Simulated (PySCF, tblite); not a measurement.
# C₄H₆OSeSi: geometry, infrared bands and NMR shifts

Wanted: the infrared bands and NMR shifts of C₄H₆OSeSi (`C=C1[SiH2]OC=C[Se]1`), by calculation.

The runs use tblite 0.8.0 and PySCF 2.14.0, with density-fitted response routines of our own; the level of theory stands in each step. All values are computed, except where a source is named. Atoms are numbered from 0 throughout.

## Step 1: The starting structure

13 atoms, charge 0, multiplicity 1; geometry from: force field or distance geometry start.

Bonds of the start (Å): C0–C1 1.33, C1–Si2 1.84, Si2–O3 1.74, O3–C4 1.41, C4–C5 1.34, C5–Se6 1.93, Se6–C1 1.91, C0–H7 1.08, C0–H8 1.09, Si2–H9 1.48, Si2–H10 1.47, C4–H11 1.08, C5–H12 1.08.

## Step 2: Geometry optimisation with GFN2-xTB

The job: settings as JSON, then the geometry in Å.

```
{"job": {"kind": "relax", "xc": "GFN2-xTB", "basis": "xTB"}, "charge": 0, "multiplicity": 1}
C     -2.205900    -0.470900     0.153500
C     -1.040500    -0.094100    -0.356400
Si    -0.176700     1.440100     0.165700
O      1.513500     1.147800    -0.111200
C      2.065500    -0.141000     0.049200
C      1.460600    -1.248600    -0.414400
Se    -0.071500    -1.193600    -1.584100
H     -2.665000    -1.398100    -0.149400
H     -2.729300     0.153800     0.875000
H     -0.650200     2.599800    -0.614100
H     -0.413800     1.654100     1.598200
H      3.014700    -0.236100     0.549800
H      1.894300    -2.212700    -0.179600
```

Started as:

```
> OMP_NUM_THREADS=1 python probes_run.py task.json out
```

The driver reads the jobs from task.json and runs them one after another.

Standard output:

```text
step      E/eV     max force
  0    -559.29046    2.289
  1    -559.43340    1.137
  2    -559.50748    0.842
  3    -559.54073    0.612
  4    -559.58459    0.495
  5    -559.61637    0.479
  6    -559.64881    0.628
  7    -559.67989    0.537
  8    -559.70206    0.408
  9    -559.71887    0.316
 10    -559.73282    0.358
 11    -559.74469    0.331
 12    -559.75435    0.288
 13    -559.76123    0.270
 14    -559.76724    0.271
 15    -559.77417    0.264
 16    -559.78076    0.253
 17    -559.78631    0.268
 18    -559.79201    0.290
 19    -559.79870    0.315
 20    -559.80665    0.351
 21    -559.81573    0.382
 22    -559.82564    0.384
 23    -559.83699    0.377
 24    -559.85168    0.394
 25    -559.86991    0.379
 26    -559.88462    0.328
 27    -559.89229    0.376
 28    -559.89728    0.403
 29    -559.90638    0.344
 30    -559.91405    0.259
 31    -559.91915    0.159
 32    -559.92227    0.115
 33    -559.92464    0.094
 34    -559.92638    0.077
 35    -559.92748    0.086
 36    -559.92819    0.060
 37    -559.92878    0.067
 38    -559.92920    0.063
 39    -559.92965    0.060
 40    -559.93026    0.062
 41    -559.93100    0.073
 42    -559.93157    0.055
 43    -559.93189    0.034
 44    -559.93208    0.028
 45    -559.93222    0.026
 46    -559.93234    0.024
 47    -559.93244    0.023
 48    -559.93250    0.020
 49    -559.93254    0.013
 50    -559.93256    0.011
 51    -559.93257    0.013
 52    -559.93259    0.016
 53    -559.93262    0.013
 54    -559.93264    0.010
```

Relaxation path: (not every step is listed)

| step | energy from step 0 (eV) | largest force (eV/Å) |
| --- | --- | --- |
| 0 | 0.0000 | 2.2894 |
| 1 | -0.1429 | 1.1367 |
| 2 | -0.2170 | 0.8417 |
| 3 | -0.2503 | 0.6118 |
| 4 | -0.2941 | 0.4947 |
| 5 | -0.3259 | 0.4792 |
| 6 | -0.3583 | 0.6278 |
| 7 | -0.3894 | 0.5370 |
| 8 | -0.4116 | 0.4076 |
| 12 | -0.4639 | 0.2878 |
| 16 | -0.4903 | 0.2535 |
| 20 | -0.5162 | 0.3507 |
| 24 | -0.5612 | 0.3936 |
| 28 | -0.6068 | 0.4027 |
| 32 | -0.6318 | 0.1150 |
| 36 | -0.6377 | 0.0595 |
| 40 | -0.6398 | 0.0624 |
| 44 | -0.6416 | 0.0282 |
| 48 | -0.6420 | 0.0197 |
| 49 | -0.6421 | 0.0134 |
| 50 | -0.6421 | 0.0115 |
| 51 | -0.6421 | 0.0132 |
| 52 | -0.6421 | 0.0155 |
| 53 | -0.6422 | 0.0130 |
| 54 | -0.6422 | 0.0097 |

Distances of close pairs at the start and the end, largest changes first:

| bond | before (Å) | after (Å) | change (Å) |
| --- | --- | --- | --- |
| Si2–O3 | 1.737 | 1.629 | -0.108 |
| O3–C4 | 1.411 | 1.344 | -0.067 |
| C1–Si2 | 1.836 | 1.888 | +0.052 |
| C5–Se6 | 1.928 | 1.895 | -0.033 |
| C4–C5 | 1.344 | 1.329 | -0.016 |
| Si2–H10 | 1.468 | 1.455 | -0.013 |
| C1–Se6 | 1.912 | 1.923 | +0.011 |
| C0–H8 | 1.088 | 1.077 | -0.011 |

The end geometry stands in the next job.

## Step 3: Infrared spectrum with GFN2-xTB

The job: settings as JSON, then the geometry in Å.

```
{"job": {"kind": "ir", "xc": "GFN2-xTB", "basis": "xTB"}, "charge": 0, "multiplicity": 1}
C     -2.445148    -0.400847     0.115450
C     -1.147429    -0.221729    -0.105665
Si    -0.152973     1.328442     0.310989
O      1.403533     0.926474     0.574940
C      2.109353    -0.107503     0.084666
C      1.638279    -1.166769    -0.564833
Se    -0.154330    -1.613877    -0.985918
H     -2.964775    -1.308108    -0.154641
H     -3.034430     0.373576     0.578056
H     -0.216620     2.233853    -0.838705
H     -0.536041     1.891223     1.596405
H      3.171647    -0.009055     0.280270
H      2.324545    -1.925195    -0.908744
```

Standard output:

```text
mode    cm-1     km/mol
  1      42.3      0.17
  2     103.6      4.95
  3     207.2      0.54
  4     260.5      6.12
  5     290.1      1.09
  6     327.2      2.95
  7     379.5      5.72
  8     435.3      8.69
  9     527.3     41.12
 10     541.6     49.71
 11     595.1     39.10
 12     656.2     15.31
 13     694.6     33.76
 14     717.8      7.75
 15     729.0     91.48
 16     732.9      7.25
 17     760.6    246.47
 18     792.9    162.69
 19     827.8      0.11
 20     883.2     31.87
 21    1071.2     18.94
 22    1089.6    131.87
 23    1223.3     94.27
 24    1285.1     34.59
 25    1395.4      6.33
 26    1620.0     10.83
 27    1644.2    109.80
 28    2247.8    278.29
 29    2342.0    281.94
 30    3014.7     22.54
 31    3067.1     13.11
 32    3076.4     10.90
 33    3102.2     24.93
```

The strongest bands and the atoms that carry them (share of the mass-weighted mode):

| cm⁻¹ | km/mol | atoms |
| --- | --- | --- |
| 729 | 91.5 | H9 27 %, H10 19 %, O3 12 %, C5 11 % |
| 761 | 246.5 | H10 38 %, H9 36 % |
| 793 | 162.7 | Si2 40 %, O3 15 %, C1 11 % |
| 1090 | 131.9 | H12 40 %, O3 34 %, C4 10 % |
| 1223 | 94.3 | H12 45 %, O3 21 %, C4 20 % |
| 1644 | 109.8 | C4 49 %, C5 36 % |
| 2248 | 278.3 | H9 97 % |
| 2342 | 281.9 | H10 97 % |

## Step 4: Nuclear shieldings: PBE0/pcSseg-1

The job, as its differences from that of step 3:

```diff
@@ -1,2 +1,2 @@
-{"job": {"kind": "ir", "xc": "GFN2-xTB", "basis": "xTB"}, "charge": 0, "multiplicity": 1}
+{"job": {"kind": "nmr", "xc": "PBE0", "basis": "pcSseg-1"}, "charge": 0, "multiplicity": 1}
 C     -2.445148    -0.400847     0.115450
```

Method: GIAO PBE0/pcSseg-1 NMR shielding, non-relativistic, gas phase.

Standard output:

```text
coarse grid: 54480 points
cycle   1  E = -2921.2342316524  dE =  8.572e-02  |g| = 9.162e-01  |ddm| = 3.734e+00
cycle   2  E = -2921.1452378307  dE =  8.899e-02  |g| = 1.030e+00  |ddm| = 1.266e+00
cycle   3  E = -2921.3045830744  dE = -1.593e-01  |g| = 2.719e-01  |ddm| = 1.026e+00
cycle   4  E = -2921.3175592004  dE = -1.298e-02  |g| = 8.835e-02  |ddm| = 2.735e-01
cycle   5  E = -2921.3192542077  dE = -1.695e-03  |g| = 2.345e-02  |ddm| = 8.340e-02
cycle   6  E = -2921.3193786277  dE = -1.244e-04  |g| = 4.949e-03  |ddm| = 1.874e-02
cycle   7  E = -2921.3193826605  dE = -4.033e-06  |g| = 2.011e-03  |ddm| = 6.391e-03
final grid: 113272 points
cycle   8  E = -2921.3194089379  dE =  1.811e-06  |g| = 3.318e-03  |ddm| = 6.621e-03
cycle   9  E = -2921.3194036160  dE =  5.322e-06  |g| = 5.594e-03  |ddm| = 9.658e-03
cycle  10  E = -2921.3194120085  dE = -8.392e-06  |g| = 4.448e-04  |ddm| = 5.774e-03
cycle  11  E = -2921.3194120591  dE = -5.065e-08  |g| = 6.762e-05  |ddm| = 4.276e-04
cycle  12  E = -2921.3194120600  dE = -8.704e-10  |g| = 1.495e-05  |ddm| = 7.154e-05
converged SCF energy = -2921.3194120600

GIAO shielding tensors (ppm)
atom      isotropic    diamagn.    paramagn.     s11        s22        s33       span
  0 C       57.035     250.875    -193.840    -57.612     67.300    161.416    219.028
  1 C       39.872     263.232    -223.360    -61.106     14.687    166.036    227.141
  2 Si     390.548     880.442    -489.894    352.456    388.724    430.465     78.009
  3 O      242.205     395.537    -153.332    161.653    218.957    346.005    184.352
  4 C       40.137     243.870    -203.733    -65.914     71.012    115.314    181.228
  5 C       84.825     257.339    -172.514     -7.841    111.498    150.819    158.661
  6 Se    1395.206    2996.329   -1601.123    932.546   1575.240   1677.831    745.286
  7 H       25.430      30.225      -4.795     22.065     23.457     30.769      8.704
  8 H       25.731      29.934      -4.203     21.936     24.380     30.877      8.941
  9 H       26.292      28.800      -2.509     23.247     24.374     31.255      8.008
 10 H       26.581      29.428      -2.846     22.591     25.094     32.059      9.469
 11 H       24.662      27.088      -2.425     20.919     24.634     28.434      7.515
 12 H       26.813      29.865      -3.052     22.923     26.214     31.303      8.380
```

Wall time 33 s (1 thread of Arm Neoverse V1, shared host); peak memory 0.86 GiB.

The references, computed at this level on geometries of the same kind, shield at (ppm): ¹H TMS 31.72, ¹³C TMS 186.9, ²⁹Si TMS 349.2, ¹⁷O H2O 336.1, ⁷⁷Se Me2Se 1758. Their shielding less the atom's gives the shift. The references are single molecules in the gas phase, so shifts against H2O, NH3, PH3, H3PO4 or CFCl3 are not on the usual liquid scales and can be off by tens of ppm. Atoms listed in one row are averaged.

| atoms | environment | σ (ppm) | δ (ppm) |
| --- | --- | --- | --- |
| C1 | fully substituted alkene carbon | 39.9 | 147.1 |
| C4 | alkene carbon bearing oxygen | 40.1 | 146.8 |
| C0 | terminal =CH2 carbon | 57.0 | 129.9 |
| C5 | β carbon of an enol-ether or enamine type C=C | 84.8 | 102.1 |
| H11 | hydrogen on an alkene carbon bearing oxygen | 24.66 | 7.05 |
| H7 | hydrogen on a terminal =CH2 carbon | 25.43 | 6.29 |
| H8 | hydrogen on a terminal =CH2 carbon | 25.73 | 5.99 |
| H9, H10 | hydrogen on a silicon bonded to C, O, in a 6-membered ring | 26.44 | 5.28 |
| H12 | hydrogen on a β carbon of an enol-ether or enamine type C=C | 26.81 | 4.90 |
| Si2 | silicon bonded to C, O, 2 H, in a 6-membered ring | 390.5 | -41.4 |
| O3 | oxygen bonded to C, Si, in a 6-membered ring | 242.2 | 93.9 |
| Se6 | selenium bonded to 2 C, in a 6-membered ring | 1395 | 363 |

Charges from the same density, by scheme (e):

| atoms | Mulliken | IAO | Hirshfeld | ESP fit |
| --- | --- | --- | --- | --- |
| C0 | -0.08 | -0.31 | -0.11 | -0.50 |
| C1 | -0.61 | -0.42 | -0.13 | -0.04 |
| Si2 | 0.96 | 1.01 | 0.40 | 0.62 |
| O3 | -0.58 | -0.58 | -0.20 | -0.33 |
| C4 | 0.24 | 0.04 | 0.02 | 0.10 |
| C5 | -0.33 | -0.40 | -0.13 | -0.45 |
| Se6 | 0.11 | 0.27 | 0.08 | 0.00 |

Mayer bond orders: C0–C1 1.92, C1–Si2 0.78, Si2–O3 0.93, O3–C4 0.98, C4–C5 1.79, C5–Se6 1.04, Se6–C1 1.04.

Ring of atoms C1, Si2, O3, C4, C5, Se6: NICS(0) -1.4, NICS(1) -0.9, NICS(1)zz 3.3 ppm (means of both faces).

The fields below are evaluated on a grid from the run's orbitals.

Frontier orbitals at PBE0/pcSseg-1, with the share of their density that lies nearest to each atom:

| orbital | energy (eV) | lies on |
| --- | --- | --- |
| HOMO | -5.85 | Se6 47 %; C4 15 %; C0, C5 about 10 % each |
| LUMO | -0.67 | C0, C1 about 29 % each; H7, H8 about 8 % each; Se6 7 % |

ELF in a plane through or near 9 of the atoms.

Ten even steps from ' ' (0.00) to '@' (1.00):
```
                                                        
                                                        
                                                        
                            ::==++--..                  
                  ::::..  ..**@@@@%%++                  
                ..++**==....##@@@@@@++                  
          ..    ..##%%%%**......%%##::                  
        **@@##--..**++--%%..##==::::      ----          
      --@@@@@@@@**++%%####::  --##==  ::@@@@@@@@..      
      --@@@@@@@@::====--::::##@@%%++::**@@@@@@@@--      
        ::====--++%%##::  ..**++--++##::%%@@@@**..      
              ..++====++----****::##++%%--**--..        
          --%%@@%%::--%%++::==##==--++@@@@@@##..        
        ..%%@@@@@@%%****----::++::  ++@@@@@@@@==        
          ##@@@@@@==..==**--++##==  ..@@@@@@@@::        
          ..##%%==    ==%%%%@@%%++    ::####::          
                      ::**%%%%##==                      
                      ..--==++--..                      
                                                        
                                                        
```
The map spans 11.4 Å across and 9.7 Å up, centred on the molecule. Atoms in the plane (x, y in Å): C0 (2.4, -0.7), C1 (1.1, -0.4), O3 (-1.2, 1.2), C4 (-2.1, 0.2), C5 (-1.8, -1.1), H7 (2.8, -1.7), H8 (3.1, 0.1), H11 (-3.1, 0.5), H12 (-2.6, -1.8).

On the surface of density 0.002 e/bohr³ the electrostatic potential runs from -0.87 V near O3 to 1.28 V near H8.

## Step 5: Summary of results

| quantity | value |
| --- | --- |
| strongest single infrared mode (GFN2-xTB) | 2342 cm⁻¹, 282 km/mol |
| zero-point energy (GFN2-xTB) | 52.4 kcal/mol |
| ¹³C shifts against TMS (PBE0/pcSseg-1) | 147.1, 146.8, 129.9, 102.1 ppm |
| ¹H shifts against TMS (PBE0/pcSseg-1, means over atoms taken as alike) | 7.05, 6.29, 5.99, 5.28, 4.90 ppm |
| ²⁹Si shifts against TMS (PBE0/pcSseg-1) | -41.4 ppm |
| ¹⁷O shifts against H2O (PBE0/pcSseg-1) | 93.9 ppm |
| ⁷⁷Se shifts against Me2Se (PBE0/pcSseg-1) | 363 ppm |
| surface potential, least and greatest | -0.87 V and 1.28 V |

What this shows: Over 54 steps the energy fell by 0.642 eV; of the close pairs, Si2–O3 changed most, 1.737 to 1.629 Å. No mode is imaginary among the 33: a minimum at this level. The strongest single mode, at 2342 cm⁻¹, moves mainly H10. GFN2-xTB is a fitted tight-binding method: band positions and strengths are rough. Its intensities can rank the bands wrongly. The most deshielded hydrogen is H11 (hydrogen on an alkene carbon bearing oxygen), at 7.05 ppm: olefinic region. At PBE0/pcSseg-1: Shielding is most anisotropic at Se6 (span 745 ppm, paramagnetic term -1601 ppm). By nearest atom (PBE0/pcSseg-1), the HOMO sits on Se6 47 %; C4 15 % and the LUMO on C0, C1 about 29 % each; H7, H8 about 8 % each. Spin-orbit coupling is left out, which matters for shieldings and couplings at and beside the heavy atoms.
